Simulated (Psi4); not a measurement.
# MP3/cc-pVDZ run of GeSiH6O (SMILES [OH][GeH2][SiH3])

What is the energy change on altering one bond length of GeSiH6O at MP3/cc-pVDZ? 

The calculation is run with Psi4 1.11.

5 further runs of the same task are left out: 4 that didn't finish, 1 set aside as unsound or not needed.

### Step 1. The structure to begin with

The species is GeSiH6O (9 atoms), meant as a singlet with charge 0. SMILES: `[OH][GeH2][SiH3]`. The coordinates come from a PBE0-D4/def2-TZVP relaxation. This is one conformer, not always the lowest.

Bond lengths: O1–Ge2 1.791 Å, Ge2–Si3 2.389 Å, O1–H4 0.960 Å, Ge2–H5 1.546 Å, Ge2–H6 1.536 Å, Si3–H7 1.488 Å, Si3–H8 1.488 Å, Si3–H9 1.486 Å. Some angles: O1–Ge2–Si3 109.9°, O1–Ge2–H5 109.2°, O1–Ge2–H6 103.6°, Si3–Ge2–H5 111.3°, Si3–Ge2–H6 113.0°, Ge2–O1–H4 112.4°, Ge2–Si3–H7 110.2°, Ge2–Si3–H8 109.3°, Ge2–Si3–H9 110.4°, H5–Ge2–H6 109.6°.

### Step 2. A single-point energy at MP3/cc-pVDZ

Input file geh6osi.xyz:

```xyz
9
GeH6OSi
O     -1.665400     1.003200    -0.854800
Ge     0.086300     0.899600    -0.495500
Si     0.525800    -1.010700     0.870400
H     -1.973400     0.267900    -1.389000
H      0.873700     0.832100    -1.824400
H      0.388100     2.226700     0.215900
H      1.986000    -1.132800     1.128400
H      0.060100    -2.236200     0.166300
H     -0.192800    -0.896100     2.165800
```

Input file run_ase.py:

```python
import numpy as np
from ase.calculators.psi4 import Psi4
from ase.io import read

a = read('geh6osi.xyz')
calc = Psi4(atoms=a, method='mp3', basis='cc-pVDZ', memory='1600MB', num_threads=1, charge=0, multiplicity=1, label='calc')
calc.psi4.set_options({'puream': True, 'e_convergence': 1e-09, 'd_convergence': 1e-08, 'scf_type': 'pk', 'num_frozen_docc': 15, 'mp_type': 'conv'})
a.calc = calc

print(f'energy: {a.get_potential_energy():.6f} eV')
```

Launch:

```console
python run_ase.py
```

calc.dat:

```text
[...]
  Running in c1 symmetry.
[...]
  Nuclear repulsion =  271.699821236091680
[...]
  Multiplicity = 1
[...]
  Nalpha       = 30
  Nbeta        = 30
[...]
    Number of basis functions: 89
[...]
   @RHF iter   1: -2442.00636377640512   -4.16852e+00   1.24228e-02 ADIIS/DIIS
[...]
   @RHF iter  11: -2442.63291405054679   -8.18545e-12   7.09039e-09 DIIS
[...]
    Orbital Energies [Eh]
    ---------------------
    Doubly Occupied:
       1A   -405.301139     2A    -68.785268     3A    -52.202681
       4A    -46.291607     5A    -46.291488     6A    -46.291414
       7A    -20.547229     8A     -7.222487     9A     -6.136696
      10A     -5.198375    11A     -5.196848    12A     -5.196529
      13A     -4.242423    14A     -4.242406    15A     -4.242355
      16A     -1.670609    17A     -1.665041    18A     -1.664163
      19A     -1.660680    20A     -1.660505    21A     -1.305119
      22A     -0.766179    23A     -0.701783    24A     -0.619243
      25A     -0.522025    26A     -0.514630    27A     -0.491888
      28A     -0.487928    29A     -0.456497    30A     -0.390752
[...]
  @RHF Final Energy: -2442.63291405054679
   => Energetics <=
    Nuclear Repulsion Energy =            271.6998212360916796
    One-Electron Energy =               -3944.7334953106574176
    Two-Electron Energy =                1230.4007600240190641
    Total Energy =                      -2442.6329140505467876
[...]
 Multipole Moments:
 ------------------------------------------------------------------------------------
     Multipole            Electronic (a.u.)      Nuclear  (a.u.)        Total (a.u.)
 ------------------------------------------------------------------------------------
 L = 1.  Multiply by 2.5417464519 to convert [e a0] to [Debye]
 Dipole X            :          0.2466317            0.1326905            0.3793222
 Dipole Y            :          7.1997100           -7.7282679           -0.5285579
 Dipole Z            :         -4.4801836            4.3283988           -0.1517847
 Magnitude           :                                                    0.6680549
[...]
	SCS-MP2 Total Energy (a.u.)        : -2443.05170205516151
	SOS-MP2 Total Energy (a.u.)        : -2443.05404914686142
[...]
	SOS-PI-MP2 Total Energy (a.u.)     : -2443.08644415427034
[...]
	MP2 Total Energy (a.u.)            : -2443.04700787175989
[...]
	SCS-MP3 Total Energy (a.u.)        : -2443.06039739494099
[...]
	MP3 Total Energy (a.u.)            : -2443.08178923087871
[...]
```

Standard output:

```text
energy: -66479.641656 eV
```

Run time: 72 s. Hardware: 1 thread of AMD EPYC, shared host; peak memory 0.54 GiB.

### Step 3. The distorted shape, same level

Input file input.in:

```
memory 1.6 GB

molecule mol {
  0 1
  O     -1.295799     1.885562    -0.213759
  Ge     0.455901     1.781962     0.145541
  Si     0.895401    -0.128338     1.511441
  H     -1.973400     0.267900    -1.389000
  H      1.243301     1.714462    -1.183359
  H      0.757701     3.109062     0.856941
  H      2.355601    -0.250438     1.769441
  H      0.429701    -1.353838     0.807341
  H      0.176801    -0.013738     2.806841
  units angstrom
  symmetry c1
}

set basis cc-pVDZ
set puream true
set e_convergence 1e-09
set d_convergence 1e-08
set scf_type pk
set num_frozen_docc 15
set mp_type conv

energy('mp3')
print_variables()
```

Launch:

```console
psi4 -i input.in -o input.out -n 1
```

input.out:

```text
[...]
  Running in c1 symmetry.
[...]
  Nuclear repulsion =  266.904095996736260
[...]
  Multiplicity = 1
[...]
  Nalpha       = 30
  Nbeta        = 30
[...]
    Number of basis functions: 89
[...]
   @RHF iter   1: -2441.59145156224849   -4.22895e+00   1.29744e-02 ADIIS/DIIS
[...]
   @RHF iter  16: -2442.38887986214422   -3.72893e-11   9.03838e-09 DIIS
[...]
    Orbital Energies [Eh]
    ---------------------
    Doubly Occupied:
       1A   -405.303377     2A    -68.785068     3A    -52.205026
       4A    -46.293991     5A    -46.293769     6A    -46.293701
       7A    -20.609888     8A     -7.224901     9A     -6.136367
      10A     -5.201015    11A     -5.199138    12A     -5.198685
      13A     -4.242093    14A     -4.242062    15A     -4.242040
      16A     -1.673309    17A     -1.667362    18A     -1.666527
      19A     -1.662850    20A     -1.662665    21A     -1.244338
      22A     -0.757129    23A     -0.679602    24A     -0.530923
      25A     -0.519535    26A     -0.500195    27A     -0.488295
      28A     -0.477451    29A     -0.404295    30A     -0.380725
[...]
  @RHF Final Energy: -2442.38887986214422
   => Energetics <=
    Nuclear Repulsion Energy =            266.9040959967362596
    One-Electron Energy =               -3935.0133090820481812
    Two-Electron Energy =                1225.7203332231679269
    Total Energy =                      -2442.3888798621442220
[...]
 Multipole Moments:
 ------------------------------------------------------------------------------------
     Multipole            Electronic (a.u.)      Nuclear  (a.u.)        Total (a.u.)
 ------------------------------------------------------------------------------------
 L = 1.  Multiply by 2.5417464519 to convert [e a0] to [Debye]
 Dipole X            :          0.6677501           -0.2249876            0.4427625
 Dipole Y            :          8.0737410           -8.5821659           -0.5084249
 Dipole Z            :         -3.8295444            3.7080371           -0.1215072
 Magnitude           :                                                    0.6850536
[...]
	SCS-MP2 Total Energy (a.u.)        : -2442.86610497909851
	SOS-MP2 Total Energy (a.u.)        : -2442.87132828477434
[...]
	SOS-PI-MP2 Total Energy (a.u.)     : -2442.90843970189962
[...]
	MP2 Total Energy (a.u.)            : -2442.85565836774731
[...]
	SCS-MP3 Total Energy (a.u.)        : -2442.87433561880243
[...]
	MP3 Total Energy (a.u.)            : -2442.88858092656255
[...]
```

It took 70 s on 1 thread of AMD EPYC, shared host; peak memory 0.52 GiB.

### Step 4. Summary of results

At MP3/cc-pVDZ, 15 core orbitals frozen:

```
                                                         quantity           value
                                        first shape: total energy  -2443.08179 Eh
                 first shape: HOMO energy (Hartree–Fock orbitals)       -10.63 eV
                 first shape: LUMO energy (Hartree–Fock orbitals)         3.09 eV
               first shape: HOMO–LUMO gap (Hartree–Fock orbitals)        13.72 eV
        first shape: correlation energy (15 core orbitals frozen)      -448.9 mEh
                                    distorted shape: total energy  -2442.88858 Eh
             distorted shape: HOMO energy (Hartree–Fock orbitals)       -10.36 eV
             distorted shape: LUMO energy (Hartree–Fock orbitals)        -1.27 eV
           distorted shape: HOMO–LUMO gap (Hartree–Fock orbitals)         9.09 eV
    distorted shape: correlation energy (15 core orbitals frozen)      -499.7 mEh
energy change with the O1–H4 bond stretched from 0.960 to 2.111 Å        5.257 eV
```

One bond (distorted shape) is far stretched, which a spin-restricted single reference describes badly; perturbation theory on it can break down and give far too much correlation. With the O1–H4 bond stretched from 0.960 to 2.111 Å the energy rises by 5.26 eV (121 kcal/mol). The first shape isn't relaxed at this level, so the change isn't measured from a minimum. A restricted reference can't describe the breaking bond well at this length.
